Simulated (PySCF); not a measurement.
# C₂H₈GeSi₂: core binding energies at several levels of theory, part 3 of 4

PySCF 2.14.0. Atoms count from 0. Earlier steps stand in the parts before.

## (7) X-ray photoelectron lines: HF, X2C

Job settings and geometry (Å):

```
{"job": {"kind": "xps", "xc": "HF"}, "charge": 0, "multiplicity": 1}
Si     2.287477     0.542531    -0.279820
Si     0.141825    -0.162759    -0.901947
C     -0.584163    -1.483922     0.243754
C     -1.602703    -0.887988     0.905132
Ge    -1.699341     0.929830     0.160085
H      2.648263     1.806160    -0.996049
H      2.305375     0.803254     1.192959
H      3.323315    -0.490942    -0.596271
H      0.096405    -0.465306    -2.369023
H     -0.277795    -2.523366     0.422940
H     -2.202392    -1.384863     1.679475
H     -2.984308     1.226379    -0.636213
H     -1.461337     2.074905     1.164532
```

Level: delta-SCF UKS HF, pcX-2 on the ionised atom, pcseg-1 elsewhere, spin-free X2C.

The program printed:

```text
ground state, core basis on atom 0 (Si), 173 functions
  cycle   1  E = -2751.61432447  |g| = 3.38e-01
  cycle   2  E = -2751.67297213  |g| = 1.03e-01
  cycle   3  E = -2751.67874180  |g| = 3.56e-02
  cycle   4  E = -2751.67926127  |g| = 6.92e-03
  cycle   5  E = -2751.67928883  |g| = 2.36e-03
  cycle   6  E = -2751.67929219  |g| = 6.66e-04
  cycle   7  E = -2751.67929262  |g| = 1.98e-04
  E(ground) = -2751.67929262 Eh
hole in Si 1s of atom 0
  cycle   1  E = -2682.74138964  |g| = 4.32e+00
  cycle   2  E = -2683.70059400  |g| = 1.02e+00
  cycle   3  E = -2683.80481304  |g| = 8.36e-02
  cycle   4  E = -2683.80690929  |g| = 1.95e-02
  cycle   5  E = -2683.80713745  |g| = 6.64e-03
  cycle   6  E = -2683.80718837  |g| = 3.22e-03
  cycle   7  E = -2683.80720624  |g| = 1.74e-03
  cycle   8  E = -2683.80721464  |g| = 9.48e-04
  cycle   9  E = -2683.80721749  |g| = 4.35e-04
  E(ion) = -2683.80721749 Eh   <S^2> = 0.7552   hole on atom = 1.000   binding energy = 1846.893 eV
hole in Si 2p of atom 0
  cycle   1  E = -2747.45222663  |g| = 1.20e+00
  cycle   2  E = -2747.75258959  |g| = 4.03e-01
  cycle   3  E = -2747.78390197  |g| = 3.16e-02
  cycle   4  E = -2747.78461756  |g| = 1.54e-02
  cycle   5  E = -2747.78481634  |g| = 6.60e-03
  cycle   6  E = -2747.78489864  |g| = 3.55e-03
  cycle   7  E = -2747.78492739  |g| = 1.73e-03
  cycle   8  E = -2747.78493621  |g| = 8.58e-04
  cycle   9  E = -2747.78493843  |g| = 4.55e-04
  E(ion) = -2747.78493843 Eh   <S^2> = 0.7630   hole on atom = 1.002   binding energy = 105.971 eV
  2p3/2 = 105.771 eV   2p1/2 = 106.365 eV
ground state, core basis on atom 1 (Si), 173 functions
  cycle   1  E = -2751.68148013  |g| = 7.24e-02
  cycle   2  E = -2751.68166375  |g| = 6.10e-03
  cycle   3  E = -2751.68167276  |g| = 1.89e-03
  cycle   4  E = -2751.68167400  |g| = 7.78e-04
  cycle   5  E = -2751.68167429  |g| = 2.28e-04
  E(ground) = -2751.68167429 Eh
hole in Si 1s of atom 1
  cycle   1  E = -2682.73948613  |g| = 4.32e+00
  cycle   2  E = -2683.67171422  |g| = 1.06e+00
  cycle   3  E = -2683.81460709  |g| = 1.30e-01
  cycle   4  E = -2683.82166955  |g| = 4.16e-02
  cycle   5  E = -2683.82264408  |g| = 9.30e-03
  cycle   6  E = -2683.82272012  |g| = 3.78e-03
  cycle   7  E = -2683.82274810  |g| = 2.03e-03
  cycle   8  E = -2683.82276149  |g| = 1.26e-03
  cycle   9  E = -2683.82276786  |g| = 7.86e-04
  cycle  10  E = -2683.82277109  |g| = 5.76e-04
  cycle  11  E = -2683.82277273  |g| = 5.42e-04
  cycle  12  E = -2683.82277432  |g| = 5.27e-04
  cycle  13  E = -2683.82278052  |g| = 4.75e-04
  E(ion) = -2683.82278052 Eh   <S^2> = 0.7571   hole on atom = 1.000   binding energy = 1846.535 eV
hole in Si 2p of atom 1
  cycle   1  E = -2747.45071212  |g| = 1.21e+00
  cycle   2  E = -2747.73906995  |g| = 4.63e-01
  cycle   3  E = -2747.79727654  |g| = 5.11e-02
  cycle   4  E = -2747.79879519  |g| = 2.50e-02
  cycle   5  E = -2747.79924540  |g| = 8.06e-03
  cycle   6  E = -2747.79936281  |g| = 4.59e-03
  cycle   7  E = -2747.79943043  |g| = 2.33e-03
  cycle   8  E = -2747.79945259  |g| = 1.14e-03
  cycle   9  E = -2747.79945749  |g| = 5.89e-04
  cycle  10  E = -2747.79945886  |g| = 4.26e-04
  E(ion) = -2747.79945886 Eh   <S^2> = 0.7691   hole on atom = 1.002   binding energy = 105.640 eV
  2p3/2 = 105.432 eV   2p1/2 = 106.026 eV
ground state, core basis on atom 2 (C), 162 functions
  cycle   1  E = -2751.61729398  |g| = 2.84e-02
  cycle   2  E = -2751.61741313  |g| = 5.39e-03
  cycle   3  E = -2751.61742306  |g| = 2.67e-03
  cycle   4  E = -2751.61742538  |g| = 5.55e-04
  cycle   5  E = -2751.61742562  |g| = 1.81e-04
  E(ground) = -2751.61742562 Eh
hole in C 1s of atom 2
  cycle   1  E = -2740.37741127  |g| = 1.50e+00
  cycle   2  E = -2740.64933051  |g| = 9.53e-01
  cycle   3  E = -2740.96300741  |g| = 1.39e-01
  cycle   4  E = -2740.97273778  |g| = 4.10e-02
  cycle   5  E = -2740.97416115  |g| = 2.25e-02
  cycle   6  E = -2740.97554555  |g| = 1.62e-02
  cycle   7  E = -2740.97692274  |g| = 1.22e-02
  cycle   8  E = -2740.97801524  |g| = 8.34e-03
  cycle   9  E = -2740.97871873  |g| = 3.59e-03
  cycle  10  E = -2740.97880480  |g| = 1.08e-03
  cycle  11  E = -2740.97881041  |g| = 2.91e-04
  E(ion) = -2740.97881041 Eh   <S^2> = 0.9768   hole on atom = 1.000   binding energy = 289.491 eV
ground state, core basis on atom 3 (C), 162 functions
  cycle   1  E = -2751.61852638  |g| = 2.82e-02
  cycle   2  E = -2751.61861689  |g| = 7.57e-03
  cycle   3  E = -2751.61862828  |g| = 4.11e-03
  cycle   4  E = -2751.61863250  |g| = 3.12e-04
  E(ground) = -2751.61863250 Eh
hole in C 1s of atom 3
  cycle   1  E = -2740.37033672  |g| = 1.50e+00
  cycle   2  E = -2740.61742011  |g| = 9.95e-01
  cycle   3  E = -2740.96158976  |g| = 1.42e-01
  cycle   4  E = -2740.97197890  |g| = 4.12e-02
  cycle   5  E = -2740.97348957  |g| = 2.34e-02
  cycle   6  E = -2740.97498659  |g| = 1.73e-02
  cycle   7  E = -2740.97658177  |g| = 1.35e-02
  cycle   8  E = -2740.97801166  |g| = 9.34e-03
  cycle   9  E = -2740.97886887  |g| = 4.17e-03
  cycle  10  E = -2740.97898480  |g| = 1.42e-03
  cycle  11  E = -2740.97899619  |g| = 3.84e-04
  E(ion) = -2740.97899619 Eh   <S^2> = 1.0136   hole on atom = 1.000   binding energy = 289.519 eV
```

Wall time 69 s (1 thread of Arm Neoverse N1, shared host); peak memory 0.63 GiB.

Binding energies by hole, beside the orbital energy of the ground state; the difference holds orbital relaxation and, for a density functional, its self-interaction error:

| hole | stands for | environment | ΔSCF (eV; 2p as the shell's mean) | −ε (eV) | ⟨S²⟩ |
| --- | --- | --- | --- | --- | --- |
| Si1s on Si0 | Si0 | silicon bonded to Si, 3 H | 1846.89 | 1875.9 | 0.755 |
| Si2p on Si0 | Si0 | silicon bonded to Si, 3 H | 105.97 | 115.0 | 0.763 |
| Si1s on Si1 | Si1 | silicon bonded to C, Ge, Si, H, in a 4-membered ring | 1846.53 | 1876.0 | 0.757 |
| Si2p on Si1 | Si1 | silicon bonded to C, Ge, Si, H, in a 4-membered ring | 105.63 | 115.1 | 0.769 |
| C1s on C2 | C2 | alkene CH | 289.49 (doubtful) | 305.9 | 0.977 |
| C1s on C3 | C3 | alkene CH | 289.52 (doubtful) | 306.1 | 1.014 |

Doubtful: the ion did not converge, its hole moved, or its ⟨S²⟩ is well above 0.75.

With the spin-orbit splitting: Si0 2p3/2 105.77, 2p1/2 106.36 eV; Si1 2p3/2 105.43, 2p1/2 106.03 eV. The table gives each 2p level as the mean over the whole 2p shell (two parts 2p3/2, one part 2p1/2), which differs a little from the single hole in the log.

## (8) Core-electron binding energies: SCAN, X2C

Settings changed since step 7:

```diff
@@ -1,2 +1,2 @@
-{"job": {"kind": "xps", "xc": "HF"}, "charge": 0, "multiplicity": 1}
+{"job": {"kind": "xps", "basis": "pcX-1"}, "charge": 0, "multiplicity": 1}
 Si     2.287477     0.542531    -0.279820
```

Method: delta-SCF UKS SCAN, pcX-1 on the ionised atom, pcseg-1 elsewhere, spin-free X2C.

The program printed:

```text
ground state, core basis on atom 0 (Si), 153 functions
  cycle   1  E = -2755.02082072  |g| = 3.79e-01
  cycle   2  E = -2754.94940804  |g| = 5.92e-01
  cycle   3  E = -2755.06077215  |g| = 5.58e-02
  cycle   4  E = -2755.06206991  |g| = 1.64e-02
  cycle   5  E = -2755.06218053  |g| = 5.90e-03
  cycle   6  E = -2755.06218613  |g| = 3.47e-03
  cycle   7  E = -2755.06219083  |g| = 8.40e-04
  cycle   8  E = -2755.06219239  |g| = 1.94e-04
  E(ground) = -2755.21828169 Eh
hole in Si 1s of atom 0
  cycle   1  E = -2686.14109616  |g| = 4.35e+00
  cycle   2  E = -2685.95039426  |g| = 2.19e+00
  cycle   3  E = -2686.34457510  |g| = 1.05e+00
  cycle   4  E = -2687.04117978  |g| = 4.92e-01
  cycle   5  E = -2687.15672844  |g| = 3.03e-01
  cycle   6  E = -2687.20587039  |g| = 1.03e-01
  cycle   7  E = -2687.21095290  |g| = 4.17e-02
  cycle   8  E = -2687.21203346  |g| = 8.85e-03
  cycle   9  E = -2687.21207954  |g| = 2.85e-03
  cycle  10  E = -2687.21208809  |g| = 8.49e-04
  cycle  11  E = -2687.21208714  |g| = 3.71e-04
  E(ion) = -2687.37646976 Eh   <S^2> = 0.7525   hole on atom = 1.000   binding energy = 1846.070 eV
hole in Si 2p of atom 0
  cycle   1  E = -2750.79617756  |g| = 1.23e+00
  cycle   2  E = -2750.50059100  |g| = 1.16e+00
  cycle   3  E = -2751.02671862  |g| = 3.64e-01
  cycle   4  E = -2751.10863465  |g| = 1.90e-01
  cycle   5  E = -2751.12544015  |g| = 9.91e-02
  cycle   6  E = -2751.13119674  |g| = 2.75e-02
  cycle   7  E = -2751.13162973  |g| = 7.26e-03
  cycle   8  E = -2751.13166502  |g| = 2.89e-03
  cycle   9  E = -2751.13166883  |g| = 6.55e-04
  cycle  10  E = -2751.13167060  |g| = 4.13e-04
  E(ion) = -2751.29913793 Eh   <S^2> = 0.7530   hole on atom = 1.002   binding energy = 106.645 eV
  2p3/2 = 106.441 eV   2p1/2 = 107.061 eV
ground state, core basis on atom 1 (Si), 153 functions
  cycle   1  E = -2755.06204441  |g| = 1.80e-01
  cycle   2  E = -2755.06210716  |g| = 3.52e-02
  cycle   3  E = -2755.06200930  |g| = 3.60e-02
  cycle   4  E = -2755.06240130  |g| = 1.65e-02
  cycle   5  E = -2755.06248031  |g| = 3.51e-03
  cycle   6  E = -2755.06248239  |g| = 4.33e-04
  E(ground) = -2755.21855626 Eh
hole in Si 1s of atom 1
  cycle   1  E = -2686.13568772  |g| = 4.35e+00
  cycle   2  E = -2685.99920070  |g| = 2.22e+00
  cycle   3  E = -2686.40718398  |g| = 1.03e+00
  cycle   4  E = -2687.04168655  |g| = 5.13e-01
  cycle   5  E = -2687.17232759  |g| = 2.88e-01
  cycle   6  E = -2687.22004058  |g| = 4.33e-02
  cycle   7  E = -2687.22104236  |g| = 1.84e-02
  cycle   8  E = -2687.22126040  |g| = 7.77e-03
  cycle   9  E = -2687.22129631  |g| = 2.45e-03
  cycle  10  E = -2687.22130144  |g| = 8.57e-04
  cycle  11  E = -2687.22129919  |g| = 4.53e-04
  E(ion) = -2687.38542957 Eh   <S^2> = 0.7528   hole on atom = 1.000   binding energy = 1845.833 eV
hole in Si 2p of atom 1
  cycle   1  E = -2750.79147802  |g| = 1.24e+00
  cycle   2  E = -2750.43177712  |g| = 1.26e+00
  cycle   3  E = -2751.01840860  |g| = 4.11e-01
  cycle   4  E = -2751.10958858  |g| = 2.24e-01
  cycle   5  E = -2751.13533604  |g| = 8.53e-02
  cycle   6  E = -2751.13983970  |g| = 1.80e-02
  cycle   7  E = -2751.14002863  |g| = 6.30e-03
  cycle   8  E = -2751.14005473  |g| = 1.75e-03
  cycle   9  E = -2751.14005761  |g| = 6.96e-04
  cycle  10  E = -2751.14005644  |g| = 3.25e-04
  E(ion) = -2751.30699206 Eh   <S^2> = 0.7538   hole on atom = 1.002   binding energy = 106.439 eV
  2p3/2 = 106.218 eV   2p1/2 = 106.838 eV
ground state, core basis on atom 2 (C), 141 functions
  cycle   1  E = -2754.96595575  |g| = 4.84e-02
  cycle   2  E = -2754.96501786  |g| = 7.42e-02
  cycle   3  E = -2754.96651452  |g| = 1.62e-02
  cycle   4  E = -2754.96658142  |g| = 6.58e-03
  cycle   5  E = -2754.96659673  |g| = 1.66e-03
  cycle   6  E = -2754.96659623  |g| = 3.93e-04
  E(ground) = -2755.16475714 Eh
hole in C 1s of atom 2
  cycle   1  E = -2743.71373401  |g| = 1.51e+00
  cycle   2  E = -2742.09137593  |g| = 2.17e+00
  cycle   3  E = -2744.13866967  |g| = 5.02e-01
  cycle   4  E = -2744.22117178  |g| = 3.74e-01
  cycle   5  E = -2744.29598101  |g| = 1.72e-01
  cycle   6  E = -2744.31095746  |g| = 3.53e-02
  cycle   7  E = -2744.31191548  |g| = 9.06e-03
  cycle   8  E = -2744.31201841  |g| = 4.32e-03
  cycle   9  E = -2744.31206541  |g| = 2.81e-03
  cycle  10  E = -2744.31208863  |g| = 1.70e-03
  cycle  11  E = -2744.31209743  |g| = 8.87e-04
  cycle  12  E = -2744.31210051  |g| = 4.32e-04
  E(ion) = -2744.50962212 Eh   <S^2> = 0.8066   hole on atom = 1.000   binding energy = 289.941 eV
ground state, core basis on atom 3 (C), 141 functions
  cycle   1  E = -2754.96614050  |g| = 5.72e-02
  cycle   2  E = -2754.96245861  |g| = 1.28e-01
  cycle   3  E = -2754.96691739  |g| = 8.11e-03
  cycle   4  E = -2754.96693382  |g| = 4.79e-03
  cycle   5  E = -2754.96694266  |g| = 1.03e-03
  cycle   6  E = -2754.96694071  |g| = 3.91e-04
  E(ground) = -2755.16482267 Eh
hole in C 1s of atom 3
  cycle   1  E = -2743.70725404  |g| = 1.51e+00
  cycle   2  E = -2741.84352946  |g| = 2.22e+00
  cycle   3  E = -2744.08095814  |g| = 5.72e-01
  cycle   4  E = -2744.20892981  |g| = 3.82e-01
  cycle   5  E = -2744.29574272  |g| = 1.68e-01
  cycle   6  E = -2744.30881002  |g| = 4.83e-02
  cycle   7  E = -2744.31050370  |g| = 1.07e-02
  cycle   8  E = -2744.31063046  |g| = 4.35e-03
  cycle   9  E = -2744.31067472  |g| = 2.78e-03
  cycle  10  E = -2744.31069574  |g| = 1.49e-03
  cycle  11  E = -2744.31070335  |g| = 6.19e-04
  cycle  12  E = -2744.31070411  |g| = 3.43e-04
  E(ion) = -2744.50779643 Eh   <S^2> = 0.8090   hole on atom = 1.000   binding energy = 289.992 eV
```

Wall time 54 s (1 thread of Arm Neoverse N1, shared host); peak memory 0.54 GiB.

The holes in one table. −ε is the ground-state orbital energy:

| hole | stands for | environment | ΔSCF (eV; 2p as the shell's mean) | −ε (eV) | ⟨S²⟩ |
| --- | --- | --- | --- | --- | --- |
| Si1s on Si0 | Si0 | silicon bonded to Si, 3 H | 1846.07 | 1793.3 | 0.752 |
| Si2p on Si0 | Si0 | silicon bonded to Si, 3 H | 106.65 | 96.2 | 0.753 |
| Si1s on Si1 | Si1 | silicon bonded to C, Ge, Si, H, in a 4-membered ring | 1845.83 | 1793.4 | 0.753 |
| Si2p on Si1 | Si1 | silicon bonded to C, Ge, Si, H, in a 4-membered ring | 106.42 | 96.3 | 0.754 |
| C1s on C2 | C2 | alkene CH | 289.94 | 273.8 | 0.807 |
| C1s on C3 | C3 | alkene CH | 289.99 | 274.0 | 0.809 |

With the spin-orbit splitting: Si0 2p3/2 106.44, 2p1/2 107.06 eV; Si1 2p3/2 106.22, 2p1/2 106.84 eV. The table gives each 2p level as the mean over the whole 2p shell (two parts 2p3/2, one part 2p1/2), which differs a little from the single hole in the log.

(Part 3 of 4 ends here.)
